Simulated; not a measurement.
# InWS4: a trial structure relaxed, part 3 of 3

The task: take a trial cell of InWS4 to zero force and stress.

DFT PBE, scalar-relativistic, plane waves, PAW. Earlier steps stand in the parts before.

## 5. Variant: mp_grid.grid [12, 12, 12], eigensolver.kind davidson

Input file input.yaml:

```yaml
crystal:
  lattice:
    - [0.0, 3.7475710182, 3.7475710182]
    - [3.7475710182, 0.0, 3.7475710182]
    - [3.7475710182, 3.7475710182, 0.0]
  atoms:
    - { symbol: In, position: [0.0, 0.0, 0.0] }
    - { symbol: W, position: [0.75, 0.75, 0.75], spin: 1.89 }
    - { symbol: S, position: [0.3772068905, 0.3772068905, 0.8683793284] }
    - { symbol: S, position: [0.8683793284, 0.3772068905, 0.3772068905] }
    - { symbol: S, position: [0.3772068905, 0.3772068905, 0.3772068905] }
    - { symbol: S, position: [0.3772068905, 0.8683793284, 0.3772068905] }
basis:
  ecutwfc: 420
kpoints:
  mp_grid: { grid: [12, 12, 12] }
hamiltonian:
  xc: pbe
scf:
  occupations: { method: gaussian, width: 0.1 }
  eigensolver: { kind: davidson }
output:
  forces: true
  eigenvalues: true
  stress: true
magnetization:
  spin_polarized: true
```

The run is started by

```bash
$ dft run input.yaml --threads 1 --pin off --max-ram 2560MiB --backend cpu --events-out ev --progress --plain --runs-dir out
```

Log:

```text
Warning: RAYON_NUM_THREADS=1 ignored (pool sized by the plan → 1); use --threads N
Engine: dft, x86_64-unknown-linux-gnu
Pseudopotentials: kind: paw
Pseudopotential: In, paw, valence charge 13, recommended cutoff 420 eV (normal), In.paw
Pseudopotential: W, paw, valence charge 14, recommended cutoff 420 eV (normal), W.paw
Pseudopotential: S, paw, valence charge 6, recommended cutoff 420 eV (normal), S.paw
Functional definition: PBE
  parameter kappa = 0.804
  parameter beta = 0.06672455060314922
  exchange = pbe_x(kappa = kappa, mu = beta*pi^2/3)
  correlation = pbe_c(beta = beta)
Crystal: 6 atoms, lattice volume = 105.264 Å³
Basis set: ecut = 420 eV, 2085 PW (Γ), exchange–correlation on 72×72×72 points (8 copies of the dense FFT grid, shifted against one another)
Bands: 33, of which v1, the nominal top of the filled ones, is band 26 counted from 1 (25 counted from 0)
Symmetry: 24 space group operations
Space group: F-43m (ITA 216), of the structure as read, at distance tolerance 4.7e-5 Å
Magnetic group: BNS 216.74 (UNI 1576), of the structure as read, at distance tolerance 4.7e-5 Å
k-points: 72 of 1728 (time reversal used)
Non-local potential: In, projectors of the file, l = 0: 2, l = 1: 2, l = 2: 2, l = 3: 2
Non-local potential: W, projectors of the file, l = 0: 3, l = 1: 2, l = 2: 2, l = 3: 1
Non-local potential: S, projectors of the file, l = 0: 2, l = 1: 2, l = 2: 2
PAW form: soft (Blöchl's): semilocal exchange-correlation on the pseudo side does not see the compensation charge
PAW one-centre angular grid: In, 590 points (default); XC on 64 Gauss nodes
PAW one-centre angular grid: W, 590 points (default); XC on 64 Gauss nodes
PAW one-centre angular grid: S, 110 points (default); XC on 64 Gauss nodes
Initial density: superposition of atomic densities (chi_scale 0.1, normalization cell, long waves kept (reshape's long-wave potential 0.01 eV rms))
Starting moments: Σ|m| = 1.89 μB on 1 of 6 sites
Initial wavefunctions: pseudopotential atomic-orbital guess
Functional: x = pbe(κ = 0.804, μ = 0.2195149727645171), c = pbe(β = 0.06672455060314922)
iter 1 solved again at ethr=6.46e-3 eV; its pass at ethr=1.00e-1 eV (dr2=3.29e0 eV) is discarded
SCF iter   1: F=—  HF=-19583.747692 eV  |F-HF|=—  |Δ(HF+E_count)|=         —  Δρ=2.45e-2 (↑2.45e-2 ↓1.47e-2)  dr2=3.26e0  dr2_m=5.08e-2  M=1.603 μB ∫|m|=1.611 μB  β_m=0.30  ethr=6.46e-3  ⟨swp⟩=3.0  Hψ=22824  notcnv=0
Mixer restart at iter 1: flushing history
preconditioner: auto → Kerker (q_TF=auto, 2.418 Å⁻¹)  [metal: Δε(μ)=0.000 eV  Ē_g=9.834 eV  σ=0.100 eV  W_gap=0.00  n_scr=26 (ndim 8)  ℏωp=23.7 eV  f_vac=0.000  D(μ)=6.22/eV (n_scr^D=58)]
spin=Collinear: Kerker preconditioning applied to the charge; magnetization (m = ρ↑ − ρ↓) channel mixes plain (no charge-response kernel on spin).
SCF iter   2: F=—  HF=-19583.370332 eV  |F-HF|=—  |Δ(HF+E_count)|=   3.77e-1  Δρ=1.56e-2 (↑1.56e-2 ↓1.09e-2)  dr2=1.52e0  dr2_m=1.63e-2  M=1.665 μB ∫|m|=1.676 μB  β_m=0.59  ethr=6.40e-3  ⟨swp⟩=2.3  Hψ=9543  notcnv=0
iter 3 solved again at ethr=1.70e-4 eV; its pass at ethr=2.98e-3 eV (dr2=8.69e-2 eV) is discarded
SCF iter   3: F=—  HF=-19582.963004 eV  |F-HF|=—  |Δ(HF+E_count)|=   4.07e-1  Δρ=6.18e-3 (↑6.18e-3 ↓2.71e-3)  dr2=8.89e-2  dr2_m=1.15e-2  M=1.911 μB ∫|m|=1.949 μB  β_m=0.80  ethr=1.70e-4  ⟨swp⟩=2.4  Hψ=21194  notcnv=0  defer=4
SCF iter   4: F=—  HF=-19583.086675 eV  |F-HF|=—  |Δ(HF+E_count)|=   1.24e-1  Δρ=1.70e-3 (↑1.70e-3 ↓1.16e-3)  dr2=1.42e-2  dr2_m=9.91e-4  M=2.017 μB ∫|m|=2.076 μB  β_m=0.90  ethr=1.70e-4  ⟨swp⟩=4.4  Hψ=12168  notcnv=0
SCF iter   5: F=—  HF=-19583.083368 eV  |F-HF|=—  |Δ(HF+E_count)|=   3.31e-3  Δρ=1.50e-3 (↑7.42e-4 ↓1.50e-3)  dr2=1.27e-2  dr2_m=2.30e-4  M=2.105 μB ∫|m|=2.185 μB  β_m=0.83  ethr=2.78e-5  ⟨swp⟩=4.4  Hψ=11263  notcnv=0
SCF iter   6: F=—  HF=-19583.086541 eV  |F-HF|=—  |Δ(HF+E_count)|=   3.17e-3  Δρ=1.04e-3 (↑3.61e-4 ↓1.04e-3)  dr2=5.59e-3  dr2_m=1.39e-4  M=2.113 μB ∫|m|=2.199 μB  β_m=0.92  ethr=2.48e-5  ⟨swp⟩=2.9  Hψ=8851  notcnv=0
SCF iter   7: F=—  HF=-19583.086791 eV  |F-HF|=—  |Δ(HF+E_count)|=   2.51e-4  Δρ=3.21e-4 (↑1.78e-4 ↓3.21e-4)  dr2=1.98e-4  dr2_m=4.52e-5  M=2.125 μB ∫|m|=2.221 μB  β_m=0.92  ethr=1.10e-5  ⟨swp⟩=3.9  Hψ=9474  notcnv=0
SCF iter   8: F=—  HF=-19583.086762 eV  |F-HF|=—  |Δ(HF+E_count)|=   2.89e-5  Δρ=1.15e-4 (↑1.15e-4 ↓3.56e-5)  dr2=3.70e-5  dr2_m=3.39e-6  M=2.129 μB ∫|m|=2.229 μB  β_m=0.96  ethr=3.89e-7  ⟨swp⟩=4.0  Hψ=11057  notcnv=0
SCF iter   9: F=—  HF=-19583.086768 eV  |F-HF|=—  |Δ(HF+E_count)|=   5.05e-6  Δρ=4.00e-5 (↑9.19e-6 ↓4.00e-5)  dr2=6.78e-6  dr2_m=3.37e-7  M=2.130 μB ∫|m|=2.231 μB  β_m=0.98  ethr=7.26e-8  ⟨swp⟩=4.6  Hψ=10373  notcnv=0
SCF iter  10: F=—  HF=-19583.086767 eV  |F-HF|=—  |Δ(HF+E_count)|=   5.16e-8  Δρ=1.24e-5 (↑4.39e-6 ↓1.24e-5)  dr2=8.57e-7  dr2_m=1.98e-8  M=2.130 μB ∫|m|=2.232 μB  β_m=0.99  ethr=1.33e-8  ⟨swp⟩=2.7  Hψ=8911  notcnv=0
SCF iter  11: F=—  HF=-19583.086767 eV  |F-HF|=—  |Δ(HF+E_count)|=   3.26e-8  Δρ=1.34e-6 (↑1.05e-6 ↓1.34e-6)  dr2=2.86e-9  dr2_m=1.08e-9  M=2.130 μB ∫|m|=2.232 μB  β_m=0.96  ethr=1.68e-9  ⟨swp⟩=4.1  Hψ=10129  notcnv=0
SCF iter  12: F=-19583.086767 eV  HF=-19583.086767 eV  |F-HF|=1.38e-8  |Δ(HF+E_count)|=   5.96e-9  Δρ=1.17e-6 (↑1.17e-6 ↓1.03e-6)  dr2=1.51e-8  dr2_m=9.66e-11  M=2.130 μB ∫|m|=2.232 μB  ethr=5.61e-12  ⟨swp⟩=4.8  Hψ=15359  notcnv=0
SCF 1 converged in 12 iterations: F = -19583.086767 eV  dr2 = 1.51e-8
  Residual-converged pass: ⟨swp⟩=1.2  Hψ=4799  notcnv=0  max |occ|·‖R‖ = 6.6e-6 eV (tolerance 6.7e-6 eV)  dr2=1.50e-8  dr2_m=9.65e-11  dr2_onsite=2.01e-10  max |Δocc| = 1.5e-10
SCF converged after 12 iterations
Magnetization: 2.1302 μB (26.5651 up, 24.4349 down)
Absolute magnetization: 2.2280 μB (∫|ρ↑−ρ↓|, with the PAW one-centre terms)
Spin contamination: 0.1294 ħ² per cell (⟨S²⟩ above its minimum at these occupations)
Per-site moments (μB) at R_I (Å): [(-0.003392412875681209, 1.2838802165782244), (1.6321273700495011, 1.2797658748179952), (0.02594517811050107, 1.0737985441549822), (0.02594517811050123, 1.0737985441549822), (0.02594517811050122, 1.0737985441549822), (0.02594517811050133, 1.0737985441549822)]
Free energy (F): -19583.086767 eV
Harris-Foulkes:  -19583.086767 eV  (|F-HF|=1.38e-8)
Internal energy: -19583.065015 eV  (E = F + TS)
E sigma→0 (E₀):  -19583.075891 eV
Entropy (-TS):   -0.021752 eV (-3.625 meV/atom)
Fermi energy:    11.978666 eV
--- Per-component energies (eV) ---
  E_band       = -115.381414
  E_kinetic    = 1108.989319
  E_local      = -2209.063750  (includes V_loc(G=0)·N_el)
  E_nonlocal   = 489.096838
  E_hartree    = 811.410881
  E_xc         = -865.692690
  E_vxc        = -681.509885  (∫ρ·V_xc dr)
  E_paw        = -15116.683759  (= ΣΔE_a)
  E_vpaw       = -445.718552  (= ΣTr[D̂ρ^β])
  E_aug_tail   = -0.000024  (compensation charges beyond the density's cutoff)
  E_ewald      = -3801.121830
  E_smearing   = -0.021752  (= −TS)
  E_closure    = -0.000000  (closes the sum)
  Σ components = -19583.086767   (vs F -19583.086767, Δ=0.00e0)
--- Forces (eV/Å), atoms counted from 1 ---
  atom   1  In    -0.00000000     0.00000000    -0.00000000
  atom   2  W      0.00000000     0.00000000    -0.00000000
  atom   3  S     -0.00670186    -0.00670186     0.00670186
  atom   4  S      0.00670186    -0.00670186    -0.00670186
  atom   5  S      0.00670186     0.00670186     0.00670186
  atom   6  S     -0.00670186     0.00670186    -0.00670186
  max |Σ_I F_I| component: 6.77e-17 eV/Å
--- Stress (GPa, compression-positive) ---
        0.096732      -0.000000       0.000000
       -0.000000       0.096732      -0.000000
        0.000000      -0.000000       0.096732
  P = ⅓ Tr σ = 0.0967 GPa (0.967 kbar)
--- Band table (eV; the first three rows and the last of 144) ---
  k-point 0 ↑: bands = ["-63.0318", "-27.3399", "-27.3399", "-27.3399", "-4.8830", "-2.5017", "-2.5017", "-2.5017", "-2.4707", "-2.4707", "-0.2011", "-0.2011", "-0.2011", "3.1007", "5.3054", "5.3054", "5.3054", "6.6777", "6.6777", "7.1476", "11.0609", "11.0609", "11.0609", "12.5742", "12.5742", "12.7239", "12.7239", "12.7239", "13.3392", "13.3392", "13.3392", "13.6502", "14.1196"]
  k-point 1 ↑: bands = ["-63.0317", "-27.3400", "-27.3399", "-27.3399", "-4.8456", "-2.5035", "-2.5026", "-2.5026", "-2.4709", "-2.4709", "-0.3661", "-0.2089", "-0.2089", "3.2721", "5.2032", "5.3494", "5.3494", "6.7015", "6.7015", "7.4020", "10.8065", "10.9955", "10.9955", "12.3491", "12.3491", "12.6962", "12.6962", "12.7293", "12.9894", "13.5914", "13.5914", "13.8047", "14.0864"]
  k-point 2 ↑: bands = ["-63.0317", "-27.3401", "-27.3399", "-27.3399", "-4.7362", "-2.5094", "-2.5058", "-2.5058", "-2.4709", "-2.4709", "-0.7656", "-0.2299", "-0.2299", "3.6383", "5.0954", "5.4663", "5.4663", "6.7850", "6.7850", "7.9822", "10.3140", "10.7562", "10.7562", "12.1121", "12.1121", "12.4807", "12.4807", "12.6961", "12.7443", "13.1380", "13.8633", "13.8633", "14.2758"]
  k-point 71 ↓: bands = ["-62.2994", "-26.3500", "-26.3499", "-26.3497", "-3.5012", "-3.0830", "-2.4985", "-2.4742", "-2.4633", "-2.3209", "-2.2702", "-0.6367", "-0.5659", "5.0787", "5.9120", "5.9759", "6.0414", "8.2713", "8.4257", "8.6849", "8.8481", "10.7085", "10.8424", "11.2592", "11.6882", "11.8107", "12.4213", "12.4947", "13.1336", "13.4864", "14.0430", "14.5035", "15.5565"]
```

Run time: 2.8 min. Hardware: 1 thread of Intel Xeon at 2.50GHz (Skylake/Cascade Lake), shared host; peak memory 0.56 GiB.

```
    run     ending  energy change  pressure (GPa)  gap (eV)  abs. moment (μB)  force (eV/Å)  cycles     time
 step 4  converged              0             0.0      0.00              2.19          0.01       -  5.4 min
variant  converged  +0.1 meV/atom             0.1      0.00              2.23          0.01      12  2.8 min
```

Changing the k-point mesh and solver hardly moves the energy: +0.1 meV/atom.

## 6. Outcome

This closing draws on all 3 parts. Changes of volume or cell count from the first structure of part 1.

| quantity | value |
| --- | --- |
| symmetry at the end (tolerance 0.05 Å) | space group F-43m (No. 216) |
| conventional cell | a = 7.495 Å, b = 7.495 Å, c = 7.495 Å, α = 90.00°, β = 90.00°, γ = 90.00° |
| volume | 17.54 Å³/atom |
| energy over the elements | +1.31 eV/atom |
| gap on the mesh | none (metal) |
| total moment | 2.05 μB/cell |

What this shows: The space group F-43m (No. 216) is kept, and the volume per atom shrinks by 15.4 % from the first guess. The formation energy is positive, so the separate elements lie lower. No finished test with a distortion of lower symmetry is shown, so the end may be a saddle point. Spin-orbit coupling is left out for W. An odd count of electrons in a cell without spin polarisation forces a partly filled band, so those cells are metals by count; spin or a larger cell could change that. Other magnetic orders were not searched.
